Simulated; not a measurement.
# CuReO2 (NaFeO2 type): one cell, many starting occupations (series 2), part 2 of 2

How far apart do the states of CuReO2 (NaFeO2 type) lie when only the starting occupations change? Cell and atoms stay fixed. The start comes from a prototype table, not from a measured structure.

DFT PBE without U, plane waves, PAW, no spin–orbit coupling unless a run says so. Earlier steps stand in the parts before.

## 5. Random orbitals: fully mixed, one electron more

input.yaml reads:

```yaml
crystal:
  lattice:
    - [1.46773255, 0.84739578, 5.32842925]
    - [-1.46773255, 0.84739578, 5.32842925]
    - [0.0, -1.69479157, 5.32842925]
  atoms:
    - { symbol: Cu, position: [0.5, 0.5, 0.5] }
    - { symbol: Re, position: [0.0, 0.0, 0.0], spin: 5.0 }
    - { symbol: O, position: [0.2667, 0.2667, 0.2667] }
    - { symbol: O, position: [0.7333, 0.7333, 0.7333] }
basis:
  ecutwfc: 420
  ecutrho_ratio: 4
kpoints:
  mp_grid: { grid: [7, 7, 7] }
hamiltonian:
  xc: pbe
  hubbard:
    sites:
      - { site: 1, l: d, u_eff: 0.0, starting_ns: [{ spin: up, occupation_matrix: s1up }, { spin: down, occupation_matrix: s1down }] }
    occupation_matrices:
      s1up:
        matrix:
          - [0.97, 0.0, 0.0, 0.0, 0.0]
          - [0.0, 0.97, 0.0, 0.0, 0.0]
          - [0.0, 0.0, 0.97, 0.0, 0.0]
          - [0.0, 0.0, 0.0, 0.97, 0.0]
          - [0.0, 0.0, 0.0, 0.0, 0.97]
      s1down:
        matrix:
          - [0.02, 0.0, 0.0, 0.0, 0.0]
          - [0.0, 0.02, 0.0, 0.0, 0.0]
          - [0.0, 0.0, 0.02, 0.0, 0.0]
          - [0.0, 0.0, 0.0, 0.02, 0.0]
          - [0.0, 0.0, 0.0, 0.0, 0.02]
    ns_hold: until_converged
scf:
  occupations: { method: gaussian, width: 0.05 }
  lower_state_search: "off"
  max_iter: 150
output:
  forces: true
  stress: true
  eigenvalues: true
  populations: true
  hubbard: { sites: [{ site: 1, l: d }] }
magnetization:
  spin_polarized: true
```

At this filling each channel is wholly full or empty, so no choice of orbitals remains. The typed matrices put 0.97 on the chosen orbitals and 0.02 on the others, and are held until the SCF converges, then released.

Command:

```
dft run input.yaml --threads 2 --pin off --max-ram 3072MiB --backend cpu --events-out ev --progress --plain --runs-dir out
```

The program printed:

```text
Warning: RAYON_NUM_THREADS=2 ignored (pool sized by the plan → 2); use --threads N
basis.fft_grid_basis auto: the FFT boxes are laid along the combinations [[1, 0, -1], [0, 1, -1], [0, 0, 1]] of the cell's own vectors, 2.935, 2.935 and 5.591 Å long. The dense box has 20×20×40 points. Along the cell's own vectors, as sized, it would have 40×40×40, 4.00 times as many. Of the 12 symmetry operations that the crystal satisfies within crystal.symmetry.tolerance (time reversal apart; of a slab, those that keep its plane) the dense box along the cell's own vectors carries 12, and the one as laid loses 8 of those. basis.fft_grid_basis: typed keeps the cell's own vectors: state it where this run's energies or levels are differenced outside the engine with another run's, or held beside a run that keeps those vectors.
Cu: projections on atomic orbitals take those of the free atom [Ne] 3s2 3p6 3d10 4s1, of charge +0.00 (hamiltonian.pseudopotentials.projection_atoms); the dataset's partial waves leave at most 2.0e-6 of an orbital's norm unspanned inside its sphere
Re: projections on atomic orbitals take those of the free atom [Kr 4d10 4f14] 5s2 5p6 5d5 6s2, of charge +0.00 (hamiltonian.pseudopotentials.projection_atoms); the dataset's partial waves leave at most 7.1e-5 of an orbital's norm unspanned inside its sphere
O: projections on atomic orbitals take those of the free atom [He] 2s2 2p4, of charge +0.00 (hamiltonian.pseudopotentials.projection_atoms); the dataset's partial waves leave at most 1.9e-8 of an orbital's norm unspanned inside its sphere
Engine: dft, aarch64-unknown-linux-gnu
Pseudopotentials: kind: paw
Pseudopotential: Cu, paw, valence charge 19, recommended cutoff 420 eV (normal), Cu.paw
Pseudopotential: Re, paw, valence charge 15, recommended cutoff 420 eV (normal), Re.paw
Pseudopotential: O, paw, valence charge 6, recommended cutoff 420 eV (normal), O.paw
Functional definition: PBE
  parameter kappa = 0.804
  parameter beta = 0.06672455060314922
  exchange = pbe_x(kappa = kappa, mu = beta*pi^2/3)
  correlation = pbe_c(beta = beta)
Crystal: 4 atoms, lattice volume = 39.763 Å³
Basis set: ecut = 420 eV, 785 PW (Γ), FFT grids on a1−a3, a2−a3, a3, exchange–correlation on 40×40×80 points (8 copies of the dense FFT grid, shifted against one another)
Bands: 31, of which v1, the nominal top of the filled ones, is band 23 counted from 1 (22 counted from 0)
Symmetry: 12 space group operations
Space group: R-3m (ITA 166), of the structure as read, at distance tolerance 3.4e-5 Å
Magnetic group: BNS 166.97 (UNI 1327), of the structure as read, at distance tolerance 3.4e-5 Å
k-points: 44 of 343
Non-local potential: Cu, projectors of the file, l = 0: 3, l = 1: 2, l = 2: 3, l = 3: 1
Non-local potential: Re, projectors of the file, l = 0: 3, l = 1: 2, l = 2: 2, l = 3: 1
Non-local potential: O, projectors of the file, l = 0: 2, l = 1: 2, l = 2: 1
PAW form: soft (Blöchl's): semilocal exchange-correlation on the pseudo side does not see the compensation charge
PAW one-centre angular grid: Cu, 590 points (default); XC on 64 Gauss nodes
PAW one-centre angular grid: Re, 590 points (default); XC on 64 Gauss nodes
PAW one-centre angular grid: O, 110 points (default); XC on 64 Gauss nodes
Initial density: superposition of atomic densities (chi_scale 0.1, normalization cell, long waves kept (reshape's long-wave potential 0.14 eV rms))
Starting moments: Σ|m| = 5 μB on 1 of 4 sites
Initial wavefunctions: pseudopotential atomic-orbital guess
Functional: x = pbe(κ = 0.804, μ = 0.2195149727645171), c = pbe(β = 0.06672455060314922)
SCF iter   1: F=—  HF=-18609.784685 eV  |F-HF|=—  |Δ(HF+E_count)|=         —  Δρ=1.10e-1 (↑8.24e-2 ↓1.10e-1)  dr2=2.39e0  dr2_m=2.77e0  M=3.983 μB ∫|m|=4.700 μB  β_m=0.30  ethr=3.10e-3  ⟨swp⟩=5.8  Hψ=10181  notcnv=0
preconditioner: auto → Kerker (q_TF=auto, 2.795 Å⁻¹)  [metal: Δε(μ)=0.041 eV  Ē_g=15.534 eV  σ=0.050 eV  W_gap=0.42  n_scr=16 (ndim 8)  ℏωp=32.3 eV  f_vac=0.000  D(μ)=0.92/eV (n_scr^D=2)]
spin=Collinear: Kerker preconditioning applied to the charge; magnetization (m = ρ↑ − ρ↓) channel mixes plain (no charge-response kernel on spin).
SCF iter   2: F=—  HF=-18609.801459 eV  |F-HF|=—  |Δ(HF+E_count)|=   1.68e-2  Δρ=7.55e-2 (↑5.48e-2 ↓7.55e-2)  dr2=6.80e-1  dr2_m=1.42e0  M=3.983 μB ∫|m|=4.758 μB  β_m=0.30  ethr=3.10e-3  ⟨swp⟩=2.0  Hψ=4411  notcnv=0  defer=206
SCF iter   3: F=—  HF=-18609.896469 eV  |F-HF|=—  |Δ(HF+E_count)|=   9.50e-2  Δρ=5.21e-2 (↑4.22e-2 ↓5.21e-2)  dr2=2.93e-1  dr2_m=7.62e-1  M=3.982 μB ∫|m|=4.789 μB  β_m=0.30  ethr=1.48e-3  ⟨swp⟩=2.2  Hψ=4260  notcnv=0  defer=213
SCF iter   4: F=—  HF=-18609.969597 eV  |F-HF|=—  |Δ(HF+E_count)|=   7.31e-2  Δρ=3.74e-2 (↑3.74e-2 ↓3.19e-2)  dr2=7.61e-2  dr2_m=4.24e-1  M=3.976 μB ∫|m|=4.810 μB  β_m=0.30  ethr=6.38e-4  ⟨swp⟩=2.3  Hψ=4781  notcnv=0  defer=214
SCF iter   5: F=—  HF=-18610.034467 eV  |F-HF|=—  |Δ(HF+E_count)|=   6.49e-2  Δρ=2.46e-2 (↑2.46e-2 ↓2.39e-2)  dr2=8.95e-3  dr2_m=2.13e-1  M=3.982 μB ∫|m|=4.845 μB  β_m=1.00  ethr=1.65e-4  ⟨swp⟩=2.0  Hψ=4373  notcnv=0  defer=213
SCF iter   6: F=—  HF=-18610.105546 eV  |F-HF|=—  |Δ(HF+E_count)|=   7.11e-2  Δρ=2.80e-3 (↑2.24e-3 ↓2.80e-3)  dr2=2.85e-3  dr2_m=1.42e-3  M=3.982 μB ∫|m|=4.909 μB  β_m=0.30  ethr=1.95e-5  ⟨swp⟩=2.3  Hψ=4981  notcnv=0  defer=213
SCF iter   7: F=—  HF=-18610.111242 eV  |F-HF|=—  |Δ(HF+E_count)|=   5.70e-3  Δρ=3.84e-3 (↑3.03e-3 ↓3.84e-3)  dr2=8.60e-3  dr2_m=7.68e-4  M=3.982 μB ∫|m|=4.913 μB  β_m=1.00  ethr=6.20e-6  ⟨swp⟩=2.0  Hψ=4963  notcnv=0  defer=213
SCF iter   8: F=—  HF=-18610.112126 eV  |F-HF|=—  |Δ(HF+E_count)|=   8.84e-4  Δρ=1.33e-3 (↑7.31e-4 ↓1.33e-3)  dr2=1.20e-3  dr2_m=7.26e-5  M=3.982 μB ∫|m|=4.926 μB  β_m=0.30  ethr=6.20e-6  ⟨swp⟩=2.0  Hψ=3975  notcnv=0  defer=213
SCF iter   9: F=—  HF=-18610.111966 eV  |F-HF|=—  |Δ(HF+E_count)|=   1.60e-4  Δρ=7.26e-4 (↑7.26e-4 ↓3.86e-4)  dr2=1.46e-4  dr2_m=8.81e-5  M=3.982 μB ∫|m|=4.930 μB  β_m=0.30  ethr=2.61e-6  ⟨swp⟩=2.1  Hψ=3301  notcnv=0  defer=213
SCF iter  10: F=—  HF=-18610.112252 eV  |F-HF|=—  |Δ(HF+E_count)|=   2.86e-4  Δρ=1.10e-3 (↑1.10e-3 ↓2.54e-4)  dr2=3.01e-4  dr2_m=1.02e-4  M=3.982 μB ∫|m|=4.934 μB  β_m=1.00  ethr=3.17e-7  ⟨swp⟩=2.1  Hψ=3977  notcnv=0  defer=213
[... 4 lines left out ...]
spin-set hold released at iteration 13 (settled: charge residual and site-moment steps within their bounds): the magnetisation degrees of freedom join the quasi-Newton model from the next iteration; the mixer history was flushed
[... 29 lines left out ...]
SCF iter  41: F=-18623.217451 eV  HF=-18623.217451 eV  |F-HF|=1.96e-8  |Δ(HF+E_count)|=   3.40e-7  Δρ=1.40e-5 (↑1.09e-5 ↓1.40e-5)  dr2=8.13e-8  dr2_m=4.00e-8  M=0.087 μB ∫|m|=0.087 μB  β_m=0.95  ethr=1.21e-10  ⟨swp⟩=7.6  Hψ=12239  notcnv=0
iter 42 did not close the SCF: its close was put off for a magnetic moment that had not settled (scf_convergence_deferred on its scf_iter line)
SCF iter  42: F=-18623.217452 eV  HF=-18623.217452 eV  |F-HF|=6.18e-8  |Δ(HF+E_count)|=   1.97e-7  Δρ=1.08e-5 (↑9.33e-6 ↓1.08e-5)  dr2=6.08e-8  dr2_m=1.75e-8  M=0.085 μB ∫|m|=0.086 μB  β_m=0.96  ethr=1.21e-10  ⟨swp⟩=2.2  Hψ=9718  notcnv=0
iter 43 did not close the SCF: its close was put off for a magnetic moment that had not settled (scf_convergence_deferred on its scf_iter line)
SCF iter  43: F=-18623.217452 eV  HF=-18623.217452 eV  |F-HF|=1.77e-8  |Δ(HF+E_count)|=   1.42e-7  Δρ=6.52e-6 (↑6.52e-6 ↓5.92e-6)  dr2=2.48e-8  dr2_m=3.56e-9  M=0.084 μB ∫|m|=0.084 μB  β_m=0.98  ethr=1.21e-10  ⟨swp⟩=3.2  Hψ=10642  notcnv=0
iter 44 did not close the SCF: its close was put off for a magnetic moment that had not settled (scf_convergence_deferred on its scf_iter line)
SCF iter  44: F=-18623.217452 eV  HF=-18623.217452 eV  |F-HF|=8.84e-9  |Δ(HF+E_count)|=   2.59e-8  Δρ=3.70e-6 (↑3.70e-6 ↓2.77e-6)  dr2=7.28e-9  dr2_m=9.77e-10  M=0.083 μB ∫|m|=0.083 μB  β_m=0.95  ethr=5.40e-11  ⟨swp⟩=2.0  Hψ=9295  notcnv=0
iter 45 did not close the SCF: its close was put off for a magnetic moment that had not settled (scf_convergence_deferred on its scf_iter line)
SCF iter  45: F=-18623.217452 eV  HF=-18623.217452 eV  |F-HF|=2.18e-10  |Δ(HF+E_count)|=   6.81e-9  Δρ=5.95e-7 (↑5.95e-7 ↓4.35e-7)  dr2=3.37e-10  dr2_m=4.99e-11  M=0.082 μB ∫|m|=0.083 μB  β_m=0.98  ethr=1.58e-11  ⟨swp⟩=2.0  Hψ=8894  notcnv=0
SCF iter  46: F=-18623.217452 eV  HF=-18623.217452 eV  |F-HF|=2.04e-10  |Δ(HF+E_count)|=  4.00e-10  Δρ=3.59e-7 (↑3.59e-7 ↓2.80e-7)  dr2=1.84e-10  dr2_m=4.05e-12  M=0.082 μB ∫|m|=0.082 μB  ethr=1.00e-12  ⟨swp⟩=1.0  Hψ=7638  notcnv=0
SCF 1 converged in 46 iterations: F = -18623.217452 eV  dr2 = 1.84e-10
SCF converged after 46 iterations
Magnetization: 0.0823 μB (23.0411 up, 22.9589 down)
Absolute magnetization: 0.0824 μB (∫|ρ↑−ρ↓|, with the PAW one-centre terms)
Spin contamination: 0.0009 ħ² per cell (⟨S²⟩ above its minimum at these occupations)
Per-site moments (μB) at R_I (Å): [(0.007319355866214808, 0.9611618685336728), (0.033392180944647375, 0.8257081010589429), (0.004085707940013912, 0.8257081010589433), (0.004085707940013957, 0.8257081010589429)]
Free energy (F): -18623.217452 eV
Harris-Foulkes:  -18623.217452 eV  (|F-HF|=2.04e-10)
Internal energy: -18623.212697 eV  (E = F + TS)
E sigma→0 (E₀):  -18623.215074 eV
Entropy (-TS):   -0.004755 eV (-1.189 meV/atom)
Fermi energy:    18.385686 eV
--- Per-component energies (eV) ---
  E_band       = -419.900723
  E_kinetic    = 1204.231397
  E_local      = -5775.712075  (includes V_loc(G=0)·N_el)
  E_nonlocal   = 559.697591
  E_hartree    = 2449.929632
  E_xc         = -639.361116
  E_vxc        = -605.931959  (∫ρ·V_xc dr)
  E_paw        = -10657.949860  (= ΣΔE_a)
  E_vpaw       = -702.050782  (= ΣTr[D̂ρ^β])
  E_aug_tail   = 0.005055  (compensation charges beyond the density's cutoff)
  E_ewald      = -5764.053321
  E_smearing   = -0.004755  (= −TS)
  E_closure    = 0.000000  (closes the sum)
  Σ components = -18623.217452   (vs F -18623.217452, Δ=0.00e0)
--- Specified on-site occupations, and those of the state reported ---
  electrons in the specified blocks: 4.9500 specified, 5.4747 found
  site 1 (l=d) ↓: largest change of an orbital's occupation 0.6724; electrons 0.1000 specified, 2.7100 found; spectral distance 1.2203
  site 1 (l=d) ↑: largest change of an orbital's occupation 0.6188; electrons 4.8500 specified, 2.7647 found; spectral distance 1.0030
--- Forces (eV/Å), atoms counted from 1 ---
  atom   1  Cu     0.00000000     0.00000000    -0.00000000
  atom   2  Re    -0.00000000     0.00000000     0.00000000
  atom   3  O      0.00000000     0.00000000    -3.67204214
  atom   4  O      0.00000000    -0.00000000     3.67204214
  max |Σ_I F_I| component: 1.33e-15 eV/Å
--- Stress (GPa, compression-positive) ---
       23.433347       0.000000       0.000000
        0.000000      23.433347      -0.000000
        0.000000      -0.000000      60.444563
  P = ⅓ Tr σ = 35.7704 GPa (357.704 kbar)
--- Band table (eV; the first three rows and the last of 88) ---
  k-point 0 ↑: bands = ["-93.2845", "-62.9380", "-50.7207", "-50.7207", "-50.7127", "-24.9450", "-24.7899", "-24.7899", "-4.5277", "-2.5018", "7.6863", "9.3867", "9.3867", "12.3411", "13.1250", "13.1250", "15.2956", "15.9662", "15.9662", "16.4533", "16.4533", "17.0045", "17.0045", "17.1894", "18.4200", "22.3426", "22.3426", "22.9913", "25.0273", "29.8521", "32.3591"]
  k-point 1 ↑: bands = ["-93.2842", "-62.9308", "-50.7236", "-50.7214", "-50.7123", "-24.9243", "-24.9148", "-24.8173", "-4.1977", "-2.6662", "8.1216", "9.2264", "9.6241", "11.7009", "12.5789", "12.6246", "15.5214", "16.0242", "16.2558", "16.6116", "16.6413", "16.9526", "17.3619", "17.7708", "18.6940", "21.2872", "22.3312", "24.5956", "25.3963", "30.2022", "30.7837"]
  k-point 2 ↑: bands = ["-93.2838", "-62.9146", "-50.7302", "-50.7232", "-50.7115", "-25.2019", "-24.8784", "-24.8610", "-3.5635", "-2.8777", "8.6095", "9.7184", "9.8060", "9.9978", "12.1003", "12.4482", "15.5744", "16.3866", "16.5641", "16.6285", "16.7053", "16.8779", "18.3090", "18.3831", "19.0594", "22.1835", "22.4408", "25.5449", "26.6867", "26.9533", "31.0129"]
  k-point 43 ↓: bands = ["-93.2799", "-62.9039", "-50.7187", "-50.7165", "-50.7085", "-24.8936", "-24.8687", "-24.7904", "-4.1017", "-2.7761", "8.7231", "9.1102", "9.6769", "11.5337", "11.7744", "12.5117", "15.5835", "16.1591", "16.3416", "16.6610", "16.7049", "16.9683", "17.3522", "18.4644", "18.7017", "21.8504", "22.2314", "22.7140", "27.0874", "30.7282", "31.3000"]
Occupation matrices written to <dir>
--- Löwdin populations: 4 sites ---
  site symbol       q [e]    m [muB]
     0     Cu     18.4732     0.0155
     1     Re     13.9542     0.0563
     2      O      6.6922     0.0048
     3      O      6.6922     0.0048
  spilling = 0.004091 (of n_electrons = 46.000000)
--- Occupation matrices: 1 shell (run DFT+U table (all-electron-ortho-atomic); ε = 2.00e-2, provisional) ---
  Re1 d_5D: site group D3d (-3m)
  Re1 d_5D up     Tr n = 2.7647  λ = 0.351 0.351 0.667 0.698 0.698  [2× xz 0.29 (Eg 0.99) Eg(1.00) | z2 1.00 (T2g 1.00) A1g(1.00) | 2× x2-y2 0.29 (T2g 0.99) Eg(1.00)]
  Re1 d_5D dn     Tr n = 2.7100  λ = 0.349 0.349 0.627 0.692 0.692  [2× xz 0.29 (Eg 0.99) Eg(1.00) | z2 1.00 (T2g 1.00) A1g(1.00) | 2× x2-y2 0.29 (T2g 0.99) Eg(1.00)]
  specified occupation → Re1 d_5D up: matrix, ‖Δ‖_F = 1.0030, Tr Δ = +2.0853, displaced = 1.0426, d_λ = 1.0030; orbital distance = 0.0000
  specified occupation → Re1 d_5D dn: matrix, ‖Δ‖_F = 1.2203, Tr Δ = -2.6100, displaced = 1.3050, d_λ = 1.2203; orbital distance = 0.0000
  Tr n, λ and their labels are of the run-group-symmetrised matrices; stabiliser: 12 of 24 elements of G0×{1,Θ} (closed), max defect 1.9e-15 at τ = 4.2e-3
```

Run time: 37 s. Hardware: 2 threads of Arm Neoverse N1, shared host; peak memory 0.49 GiB.

End state: no gap, pressure 35.8 GPa, no moment over 0.05 μB in any sphere, largest force component 3.67 eV/Å, 12 symmetry operations imposed. The program reports that the typed filling wasn't kept.

The shells' filling, with natural orbitals sorted by occupation:

```csv
shell,channel,electrons,over 0.8,0.2 to 0.8,under 0.2
Re 5d (atom 2),up,2.76,0,5,0
Re 5d (atom 2),down,2.71,0,5,0
```

## 6. Random orbitals: drawn by pairs, second filling

Changes to input.yaml since step 5:

```diff
@@ -7,3 +7,3 @@
     - { symbol: Cu, position: [0.5, 0.5, 0.5] }
-    - { symbol: Re, position: [0.0, 0.0, 0.0], spin: 5.0 }
+    - { symbol: Re, position: [0.0, 0.0, 0.0], spin: 0.3 }
     - { symbol: O, position: [0.2667, 0.2667, 0.2667] }
@@ -23,15 +23,15 @@
         matrix:
-          - [0.97, 0.0, 0.0, 0.0, 0.0]
+          - [0.495, 0.0, 0.0, 0.0, -0.475]
           - [0.0, 0.97, 0.0, 0.0, 0.0]
-          - [0.0, 0.0, 0.97, 0.0, 0.0]
-          - [0.0, 0.0, 0.0, 0.97, 0.0]
-          - [0.0, 0.0, 0.0, 0.0, 0.97]
+          - [0.0, 0.0, 0.02, 0.0, 0.0]
+          - [0.0, 0.0, 0.0, 0.02, 0.0]
+          - [-0.475, 0.0, 0.0, 0.0, 0.495]
       s1down:
         matrix:
-          - [0.02, 0.0, 0.0, 0.0, 0.0]
-          - [0.0, 0.02, 0.0, 0.0, 0.0]
+          - [0.495, 0.0, 0.0, 0.0, 0.475]
+          - [0.0, 0.97, 0.0, 0.0, 0.0]
           - [0.0, 0.0, 0.02, 0.0, 0.0]
           - [0.0, 0.0, 0.0, 0.02, 0.0]
-          - [0.0, 0.0, 0.0, 0.0, 0.02]
-    ns_hold: until_converged
+          - [0.475, 0.0, 0.0, 0.0, 0.495]
+    ns_hold: { iters: 12 }
 scf:
```

The typed matrices put 0.97 on the chosen orbitals and 0.02 on the others, and are held for 12 cycles.

Command:

```
dft run input.yaml --threads 2 --pin off --max-ram 3072MiB --backend cpu --events-out ev --progress --plain --runs-dir out
```

The program printed (excerpt; [...] marks lines left out):

```text
Warning: crystal.symmetry: narrowed to the stabiliser of the occupation matrices — unitary ops 12 → 2; lowered by the specified shell (site 1, l: d); largest admitted image defect 4.4e-16, smallest excluded 7.1e-1 — at a splitting's scale: the group the occupation matrices' own texture admits
Warning: RAYON_NUM_THREADS=2 ignored (pool sized by the plan → 2); use --threads N
[...]
Cu: projections on atomic orbitals take those of the free atom [Ne] 3s2 3p6 3d10 4s1, of charge +0.00 (hamiltonian.pseudopotentials.projection_atoms); the dataset's partial waves leave at most 2.0e-6 of an orbital's norm unspanned inside its sphere
Re: projections on atomic orbitals take those of the free atom [Kr 4d10 4f14] 5s2 5p6 5d5 6s2, of charge +0.00 (hamiltonian.pseudopotentials.projection_atoms); the dataset's partial waves leave at most 7.1e-5 of an orbital's norm unspanned inside its sphere
O: projections on atomic orbitals take those of the free atom [He] 2s2 2p4, of charge +0.00 (hamiltonian.pseudopotentials.projection_atoms); the dataset's partial waves leave at most 1.9e-8 of an orbital's norm unspanned inside its sphere
[...]
[... 2 set-up lines as earlier in the session ...]
[...]
WARN: the starting moments were not kept: the SCF closed with an absolute magnetisation of 4.2e-6 μB, where they sum to 0.3 μB in size (1 site). That is at most 0.1 of that sum. Measured as dr2_m measures the in/out step, that magnetisation stands 6.8e-12 eV from none, at or under the [...]
WARN: hamiltonian.hubbard: on 2 of 2 specified blocks the occupation matrix of this SCF's result fails the test of the specified filling. At site 1 ↑ (sites count from 0 in the list of atoms of the cell that this SCF solves) the least filled combination of the orbitals specified full has [...]
  atom   4  O     -0.00000000     0.00000011     3.66832487
[...]
--- Stress (GPa, compression-positive) ---
       23.392310       0.000000      -0.000000
        0.000000      23.392307      -0.000000
       -0.000000      -0.000000      60.472285
  P = ⅓ Tr σ = 35.7523 GPa (357.523 kbar)
--- Band table (eV; the first three rows and the last of 344) ---
[...]
Occupation matrices written to <dir>
--- Löwdin populations: 4 sites ---
  site symbol       q [e]    m [muB]
     0     Cu     18.4735     0.0000
     1     Re     13.9542     0.0000
     2      O      6.6921     0.0000
     3      O      6.6921     0.0000
  spilling = 0.004091 (of n_electrons = 46.000000)
--- Occupation matrices: 1 shell (run DFT+U table (all-electron-ortho-atomic); ε = 2.00e-2, provisional) ---
  Re1 d_5D: site group D3d (-3m)
  Re1 d_5D up     Tr n = 2.7375  λ = 0.350 0.350 0.647 0.695 0.695  [2× xz 0.29 (Eg 0.99) Eg(1.00) | z2 1.00 (T2g 1.00) A1g(1.00) | 2× x2-y2 0.29 (T2g 0.99) Eg(1.00)]
  Re1 d_5D dn     Tr n = 2.7375  λ = 0.350 0.350 0.647 0.695 0.695  [2× xz 0.29 (Eg 0.99) Eg(1.00) | z2 1.00 (T2g 1.00) A1g(1.00) | 2× x2-y2 0.29 (T2g 0.99) Eg(1.00)]
  specified occupation → Re1 d_5D up: matrix, ‖Δ‖_F = 1.1505, Tr Δ = -0.7375, displaced = 1.2290, d_λ = 0.8729; orbital distance = 1.6043
  specified occupation → Re1 d_5D dn: matrix, ‖Δ‖_F = 1.1505, Tr Δ = -0.7375, displaced = 1.2290, d_λ = 0.8729; orbital distance = 1.6043
  Tr n, λ and their labels are of the run-group-symmetrised matrices; stabiliser: 24 of 24 elements of G0×{1,Θ} (closed), max defect 4.9e-6 at τ = 4.2e-3
```

It took 87 s on 2 threads of Arm Neoverse N1, shared host; peak memory 0.72 GiB.

End state: no gap, pressure 35.8 GPa, no moment over 0.05 μB in any sphere, largest force component 3.67 eV/Å, 2 symmetry operations imposed. The program reports that the typed filling wasn't kept.

How the shells are filled (orbitals counted by the eigenvalues of the occupation matrices):

| shell | channel | electrons | over 0.8 | 0.2 to 0.8 | under 0.2 |
| --- | --- | --- | --- | --- | --- |
| Re 5d (atom 2) | up | 2.74 | 0 | 5 | 0 |
| Re 5d (atom 2) | down | 2.74 | 0 | 5 | 0 |

## 7. Results

What follows sums up all 2 parts.

Energies count from the lowest free state and have the smearing extrapolated to zero.

| start | energy (meV/atom) | gap (eV) | pressure (GPa) | largest moment (μB) | SCF cycles | time |
| --- | --- | --- | --- | --- | --- | --- |
| random orbitals: single harmonics, first filling | 0.0 | metal | 35.8 | 0.03 | 32 | 52 s |
| random orbitals: fully mixed, first filling (earlier series) | 0.0 | metal | 35.8 | 0.03 | 39 | 2.2 min |
| random orbitals: fully mixed, one electron more | 0.0 | metal | 35.8 | 0.03 | 46 | 37 s |
| random orbitals: single harmonics, second filling | 0.0 | metal | 35.8 | 0.03 | 38 | 65 s |
| random orbitals: fully mixed, first filling | 0.0 | metal | 35.8 | 0.03 | 40 | 2 min |
| random orbitals: drawn by pairs, second filling | 0.0 | metal | 35.8 | 0.00 | 33 | 87 s |

The 6 free runs end within about 1 meV/atom of each other. Forces are 3.7 eV/Å or more in the runs compared: the fixed geometry is far from relaxed. The lowest state found need not be the ground state, and the geometry wasn't relaxed for any of them. Spin–orbit coupling is left out.
